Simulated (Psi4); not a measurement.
# PBE/def2-SVP (core potential) run of WH2O4 (tungstic acid)

What is the energy change on altering one bond length of WH2O4 (tungstic acid) at PBE/def2-SVP (core potential)? 

The results are computed with Psi4 1.11.

## Step 1: The system as given

WH2O4 has 7 atoms, charge 0, and is taken as a singlet. As SMILES, `[O]=[W](=[O])([OH])[OH]`. The coordinates come from a PBE0-D4/def2-TZVP relaxation. This is one conformer, not always the lowest.

Bond lengths: O1–W2 1.704 Å, W2–O3 1.704 Å, W2–O4 1.881 Å, W2–O5 1.881 Å, O4–H6 0.960 Å, O5–H7 0.960 Å. Angles: O1–W2–O3 108.9°, O1–W2–O4 109.9°, O1–W2–O5 108.7°, O3–W2–O4 108.7°, O3–W2–O5 109.9°, O4–W2–O5 110.7°, W2–O4–H6 125.0°, W2–O5–H7 125.0°.

## Step 2: Energy and forces at PBE/def2-SVP (core potential)

Contents of calc.in:

```
memory 2200 mb

molecule {
  0 1
  O     -2.65599117     2.49526996     0.19173161
  W     -0.14070901     0.49697907     0.42212702
  O      1.58464874     1.29017272     3.02344842
  O     -1.28310514    -2.84934795     0.78897955
  O      1.85365125     0.83352040    -2.50137378
  H     -3.00266143    -3.38886476     0.58562613
  H      3.64414786     1.12225165    -2.51055785
  units au
  symmetry c1
  no_reorient
  no_com
}

set {
  basis                def2-SVP
  puream               true
  e_convergence        1e-09
  d_convergence        1e-08
  scf_type             pk
  dft_radial_points    99
  dft_spherical_points 590
}

e = gradient('pbe')
print_variables()
```

Launch:

```sh
psi4 calc.in calc.out -n 1
```

calc.out:

```text
[...]
    !!!  WARNING: ECP capability is in beta. Please check occupations closely.  !!!
[...]
  Running in c1 symmetry.
[...]
  Nuclear repulsion =  223.985925013187341
[...]
  Multiplicity = 1
[...]
  Nalpha       = 24
  Nbeta        = 24
[...]
    Number of basis functions: 98
[...]
   @RKS iter   1:  -367.72419237885447    8.41392e-02   1.74349e-02 DIIS/ADIIS
[...]
   @RKS iter  15:  -368.90402757696961   -2.61480e-12   3.35076e-09 DIIS
[...]
    Orbital Energies [Eh]
    ---------------------
    Doubly Occupied:
       1A    -18.800799     2A    -18.800727     3A    -18.766299
       4A    -18.766229     5A     -2.920860     6A     -1.622423
       7A     -1.618230     8A     -1.613955     9A     -0.922050
      10A     -0.914008    11A     -0.827022    12A     -0.812743
      13A     -0.497367    14A     -0.496882    15A     -0.381744
      16A     -0.377504    17A     -0.376672    18A     -0.359374
      19A     -0.330918    20A     -0.312088    21A     -0.310523
      22A     -0.291664    23A     -0.289570    24A     -0.263625
[...]
  @RKS Final Energy:  -368.90402757696961
   => Energetics <=
    Nuclear Repulsion Energy =            223.9859250131873409
    One-Electron Energy =                -974.2584531311857745
    Two-Electron Energy =                 423.7907121795499279
    DFT Exchange-Correlation Energy =     -42.4222116385210413
    Empirical Dispersion Energy =           0.0000000000000000
    VV10 Nonlocal Energy =                  0.0000000000000000
    Total Energy =                       -368.9040275769696109
[...]
 Multipole Moments:
 ------------------------------------------------------------------------------------
     Multipole            Electronic (a.u.)      Nuclear  (a.u.)        Total (a.u.)
 ------------------------------------------------------------------------------------
 L = 1.  Multiply by 2.5417464519 to convert [e a0] to [Debye]
 Dipole X            :          5.5777734           -5.3348103            0.2429632
 Dipole Y            :        -19.7068032           18.8480149           -0.8587883
 Dipole Z            :        -16.7363404           16.0071330           -0.7292074
 Magnitude           :                                                    1.1525155
[...]
  -Total Gradient:
     Atom            X                  Y                   Z
    ------   -----------------  -----------------  -----------------
       1        0.020801729537    -0.017609495289     0.000700001038
       2       -0.004287728847     0.015124098255     0.012859952525
       3       -0.013603752518    -0.007811638176    -0.022300560955
       4       -0.008407664289     0.007314711603    -0.003616122983
       5        0.006327803508     0.000038826999     0.009860744316
       6        0.013881567663     0.005411790493     0.001368657226
       7       -0.014710240639    -0.002472511978     0.001123794419
[...]
```

It took 17 s on 1 thread of Intel Xeon 6975P-C (Granite Rapids), shared host; peak memory 1.2 GiB.

## Step 3: The distorted shape: the energy at PBE/def2-SVP (core potential)

Contents of calc.dat:

```
memory 2.2 GB

molecule {
  O     -3.51869083     2.09866369    -1.10896121
  W     -1.00340867     0.10037280    -0.87856580
  O      1.58464874     1.29017272     3.02344842
  O     -2.14580480    -3.24595422    -0.51171327
  O      0.99095159     0.43691413    -3.80206660
  H     -3.86536109    -3.78547103    -0.71506670
  H      2.78144820     0.72564538    -3.81125067
  units au
  symmetry c1
  no_reorient
  no_com
}

set puream true
set e_convergence 1e-09
set d_convergence 1e-08
set scf_type pk
set dft_radial_points 99
set dft_spherical_points 590

energy("pbe/def2-SVP")
```

Launch:

```sh
psi4 -i calc.dat -o calc.out -n 1
```

calc.out:

```text
[...]
    !!!  WARNING: ECP capability is in beta. Please check occupations closely.  !!!
[...]
  Running in c1 symmetry.
[...]
  Nuclear repulsion =  204.921491133512404
[...]
  Multiplicity = 1
[...]
  Nalpha       = 24
  Nbeta        = 24
[...]
    Number of basis functions: 98
[...]
   @RKS iter   1:  -366.88767911677729    6.19924e-01   1.93531e-02 ADIIS/DIIS
[...]
   @RKS iter  25:  -368.71377999860681   -8.41283e-12   6.37835e-09 DIIS
[...]
    Orbital Energies [Eh]
    ---------------------
    Doubly Occupied:
       1A    -18.834457     2A    -18.826166     3A    -18.813724
       4A    -18.741732     5A     -2.953469     6A     -1.654557
       7A     -1.645678     8A     -1.628938     9A     -0.948432
      10A     -0.938006    11A     -0.858955    12A     -0.717745
      13A     -0.524686    14A     -0.516431    15A     -0.404536
      16A     -0.397586    17A     -0.382085    18A     -0.363791
      19A     -0.354184    20A     -0.336617    21A     -0.322348
      22A     -0.247688    23A     -0.200999    24A     -0.187151
[...]
  @RKS Final Energy:  -368.71377999860681
   => Energetics <=
    Nuclear Repulsion Energy =            204.9214911335124043
    One-Electron Energy =                -935.6723153067529211
    Two-Electron Energy =                 404.1886989119507234
    DFT Exchange-Correlation Energy =     -42.1516547373170312
    Empirical Dispersion Energy =           0.0000000000000000
    VV10 Nonlocal Energy =                  0.0000000000000000
    Total Energy =                       -368.7137799986068103
[...]
 Multipole Moments:
 ------------------------------------------------------------------------------------
     Multipole            Electronic (a.u.)      Nuclear  (a.u.)        Total (a.u.)
 ------------------------------------------------------------------------------------
 L = 1.  Multiply by 2.5417464519 to convert [e a0] to [Debye]
 Dipole X            :         39.4012482          -39.8427967           -0.4415485
 Dipole Y            :         -4.0856209            2.9837641           -1.1018568
 Dipole Z            :         34.4643438          -36.0205798           -1.5562361
 Magnitude           :                                                    1.9572747
[...]
```

Run time: 18 s. Hardware: 1 thread of Intel Xeon 6975P-C (Granite Rapids), shared host; peak memory 1.2 GiB.

## Step 4: What came out

Level: PBE/def2-SVP (core potential).

```
                                                         quantity          value
                                        first shape: total energy  -368.90403 Eh
                                       first shape: dipole moment         2.93 D
                                         first shape: HOMO energy       -7.17 eV
                                         first shape: LUMO energy       -2.19 eV
                                       first shape: HOMO–LUMO gap        4.98 eV
                            first shape: largest force on an atom     1.402 eV/Å
                                    distorted shape: total energy  -368.71378 Eh
                                   distorted shape: dipole moment         4.97 D
                                     distorted shape: HOMO energy       -5.09 eV
                                     distorted shape: LUMO energy       -4.04 eV
                                   distorted shape: HOMO–LUMO gap        1.05 eV
energy change with the W2–O3 bond stretched from 1.704 to 2.556 Å       5.177 eV
```

In words: With the W2–O3 bond stretched from 1.704 to 2.556 Å the energy rises by 5.18 eV (119 kcal/mol). The first shape isn't relaxed at this level, so the change isn't measured from a minimum. A restricted reference can't describe the breaking bond well at this length. The largest force (first shape) is 1.40 eV/Å: the shape isn't a stationary point for this species at this level.
